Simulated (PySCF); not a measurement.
# C6H6CoN6 (+3): ligand-field states, spin distribution, part 2 of 2

PySCF 2.14.0. Atoms count from 0.

## 6. Ligand-field states: state-averaged CASSCF (avg hs) in water

The job: settings as JSON, then the geometry in Å.

```
{"job": {"kind": "lf", "basis": {"metal": "x2c-TZVPall", "ligand": "x2c-SVPall"}, "nevpt": true, "solvent": "water", "avg": "hs"}, "charge": 3, "metal": "Co", "open_shell": "d6"}
Co     0.000000     0.000000     0.000000
C     -0.000000     1.879549    -0.000000
N     -0.000000     3.026684    -0.000000
H     -0.000000     4.045141    -0.000000
C      0.000000    -1.879549     0.000000
N      0.000000    -3.026684     0.000000
H      0.000000    -4.045141     0.000000
C     -0.000000     0.000000     1.879549
N     -0.000000     0.000000     3.026684
H     -0.000000     0.000000     4.045141
C      0.000000    -0.000000    -1.879549
N      0.000000    -0.000000    -3.026684
H      0.000000    -0.000000    -4.045141
C      1.879549     0.000000     0.000000
N      3.026684     0.000000     0.000000
H      4.045141     0.000000     0.000000
C     -1.879549    -0.000000    -0.000000
N     -3.026684    -0.000000    -0.000000
H     -4.045141    -0.000000    -0.000000
```

Level: state-averaged CASSCF of the metal d shell, SC-NEVPT2 on the averaged canonical orbitals, state-interaction spin-orbit coupling.

Output:

```text
basis functions 246, electrons 108, active (6e, 5o)
stage 1: DIIS on the effective Fock matrix, level shift 0.30
cycle   1  E = -1947.0038840957  dE = -1.947e+03  max|g| = 3.328e-01
cycle   2  E = -1947.5313187915  dE = -5.274e-01  max|g| = 2.206e-01
cycle   3  E = -1946.8011353658  dE =  7.302e-01  max|g| = 6.367e-01
cycle   4  E = -1946.6617225637  dE =  1.394e-01  max|g| = 6.987e-01
cycle   5  E = -1946.6860333442  dE = -2.431e-02  max|g| = 6.788e-01
cycle   6  E = -1946.9361016570  dE = -2.501e-01  max|g| = 5.581e-01
cycle   7  E = -1947.4684845545  dE = -5.324e-01  max|g| = 1.244e-01
cycle   8  E = -1947.4703191515  dE = -1.835e-03  max|g| = 2.038e-01
cycle   9  E = -1947.3275516460  dE =  1.428e-01  max|g| = 4.735e-01
cycle  10  E = -1947.4353496855  dE = -1.078e-01  max|g| = 3.710e-01
cycle  11  E = -1947.9506317483  dE = -5.153e-01  max|g| = 2.974e-01
cycle  12  E = -1948.0254300987  dE = -7.480e-02  max|g| = 2.548e-01
cycle  13  E = -1948.0505493203  dE = -2.512e-02  max|g| = 2.243e-01
cycle  14  E = -1948.1061540627  dE = -5.560e-02  max|g| = 1.713e-01
cycle  15  E = -1948.1598084859  dE = -5.365e-02  max|g| = 2.001e-01
stage 2: quasi-Newton rotations from the point of smallest gradient
cycle  17  E = -1947.5151273560  dE = -4.664e-02  max|g| = 1.966e-01
cycle  18  E = -1947.5494029735  dE = -3.428e-02  max|g| = 1.473e-01
cycle  19  E = -1947.6878595217  dE = -1.385e-01  max|g| = 3.578e-01
cycle  20  E = -1947.8142252241  dE = -1.264e-01  max|g| = 4.426e-01
cycle  22  E = -1948.1772213551  dE = -3.630e-01  max|g| = 2.290e-01
cycle  23  E = -1948.2415381072  dE = -6.432e-02  max|g| = 1.909e-01
cycle  25  E = -1948.2497790076  dE = -8.241e-03  max|g| = 2.269e-01
cycle  26  E = -1948.2761483430  dE = -2.637e-02  max|g| = 1.572e-02
cycle  27  E = -1948.2765123977  dE = -3.641e-04  max|g| = 4.113e-03
cycle  28  E = -1948.2765872211  dE = -7.482e-05  max|g| = 4.083e-03
cycle  29  E = -1948.2766044076  dE = -1.719e-05  max|g| = 5.094e-04
cycle  30  E = -1948.2766050050  dE = -5.974e-07  max|g| = 1.841e-04
cycle  31  E = -1948.2766050786  dE = -7.359e-08  max|g| = 4.959e-05
cycle  32  E = -1948.2766050851  dE = -6.453e-09  max|g| = 1.279e-05
cycle  33  E = -1948.2766050854  dE = -3.809e-10  max|g| = 2.227e-06
converged average energy = -1948.2766050854

 mult deg   label        CASSCF/cm-1   NEVPT2/cm-1
   1   1   1A1g                0.0           0.0
   3   3   3T1g            16530.5       31767.3
   3   3   3T2g            23460.5       38506.6
   1   3   1T1g            25309.6       40150.3
   5   3   5T2g            22241.8       51988.3
   1   3   1T2g            38811.8       52111.6
   3   3   3T1g            43237.8       70114.9
   3   3   3T2g            44946.7       71749.0
   3   3   3T1g            49762.3       76405.8
   3   2   3Eg             50142.8       77066.3
   3   3   3T2g            52715.3       77079.8
   1   3   1T2g            54892.8       80037.2
   1   2   1Eg             55045.9       81034.6
   1   1   1A1g            56884.2       82797.0
   1   3   1T2g            65482.0       88347.5
   1   3   1T1g            63608.9       89126.1
   1   1   1A2g            64733.1       89694.9
   5   2   5Eg             51210.8       90382.7
   3   3   3T1g            69462.8       93256.4
   3   1   3A2g            65574.6       93741.8
   1   2   1Eg             76178.9       99156.2
   1   3   1T2g            80050.1      106128.0
   3   2   3Eg             73648.2      109875.8
   3   3   3T1g            78143.1      111717.9
   3   3   3T2g            78793.2      114381.0
   1   2   1Eg             86095.9      115110.5
   3   1   3A1g            79849.6      115994.2
   3   2   3Eg             84641.7      118739.6
   1   3   1T2g            91955.0      120161.7
   3   1   3A2g            94072.3      121259.4
   1   1   1A1g            90659.7      122455.9
   1   1   1A2g            89793.0      122951.1
   1   3   1T1g            93814.2      125960.6
   1   2   1Eg            114351.7      131179.4
   3   3   3T2g           104391.8      133808.7
   1   1   1A1g           114108.2      134920.9
   3   3   3T1g           104156.4      135586.1
   1   3   1T1g           114847.0      142638.7
   1   3   1T2g           110771.9      145715.2
   3   3   3T1g           117346.0      155585.2
   1   2   1Eg            132485.3      170600.1
   1   3   1T2g           143596.4      172766.0
   1   1   1A1g           169021.2      193002.1

spin-orbit levels / cm-1
      0.00  x1  1A1g 1.00
  31561.88  x2  3T1g 0.99
  31574.43  x3  3T1g 1.00
  31961.81  x3  3T1g 1.00
  32182.46  x1  3T1g 1.00
  38209.34  x3  3T2g 0.94 1T1g 0.06
  38345.68  x2  3T2g 0.99
  38742.99  x3  3T2g 1.00
  38946.44  x1  3T2g 1.00
  40293.19  x3  1T1g 0.94 3T2g 0.06
  51624.51  x3  5T2g 1.00
  51908.31  x3  5T2g 1.00
  51910.43  x2  5T2g 1.00
  52131.74  x3  1T2g 1.00
  52304.08  x3  5T2g 1.00
  52307.80  x3  5T2g 1.00
  52312.45  x1  5T2g 1.00
  70040.09  x2  3T1g 0.96 3T2g 0.04
  70099.57  x3  3T1g 0.99
  70158.79  x3  3T1g 0.98
  70196.39  x1  3T1g 1.00
  71774.59  x1  3T2g 1.00
  71782.49  x3  3T2g 0.98
  71809.77  x3  3T2g 0.98
  71842.06  x2  3T2g 0.96 3T1g 0.04
  76329.51  x2  3T1g 0.92 3T2g 0.08
```

It took 56 s on 1 thread of Arm Neoverse V1, shared host; peak memory 1.1 GiB.

Warnings kept with the result: strongly covalent, metal-shell active space is small for this complex.

In short:

```tsv
quantity	value
spin-orbit constant ζ	532 cm⁻¹
```

Powder susceptibility:

```tsv
T (K)	χT (cm³ K/mol)	μ(eff)
2	0.000	0.03
20	0.001	0.10
100	0.007	0.23
300	0.020	0.40
```

## 7. The runs side by side

From the NEVPT2 states (cm⁻¹; the spread is that of the fitted one-electron ligand-field levels):

```tsv
step	setting	ground state	next state	orbital spread	Racah B	ζ	μ(eff), 300 K
3	as given	1A1g	3T1g at 37556	40817	1123	510	0.35
6	avg hs	1A1g	3T1g at 31767	37684	1128	532	0.40
```

## 8. Results

This closing draws on all 2 parts.

```
                                                         quantity                 value
                                                      point group                    Oh
                             rotational constants (main isotopes)  0.68, 0.68, 0.67 GHz
   spin-orbit constant ζ (step 3, state-averaged CASSCF in water)              510 cm⁻¹
ground multiplicity, μ(eff) at 300 K (step 3, 6 donors at 1.88 Å)            1, 0.35 μB
ground multiplicity, μ(eff) at 300 K (step 6, 6 donors at 1.88 Å)            1, 0.40 μB
```

Over 7 steps the energy fell by 0.326 eV; of the close pairs, Co0–C10 changed most, 1.948 to 1.880 Å. In step 3, χT goes from 0.00 at 2 K to 0.01 cm³ K/mol at 300 K: the ground level is non-magnetic, and only a small temperature-independent term remains. The spread of the ligand-field levels runs from 37684 cm⁻¹ (avg hs) to 40817 cm⁻¹ (as given); μ(eff) at 300 K: 0.35 to 0.40 μB. The bonding is strongly covalent, and an active space of the metal's shell alone is small for it, so these values are rough.
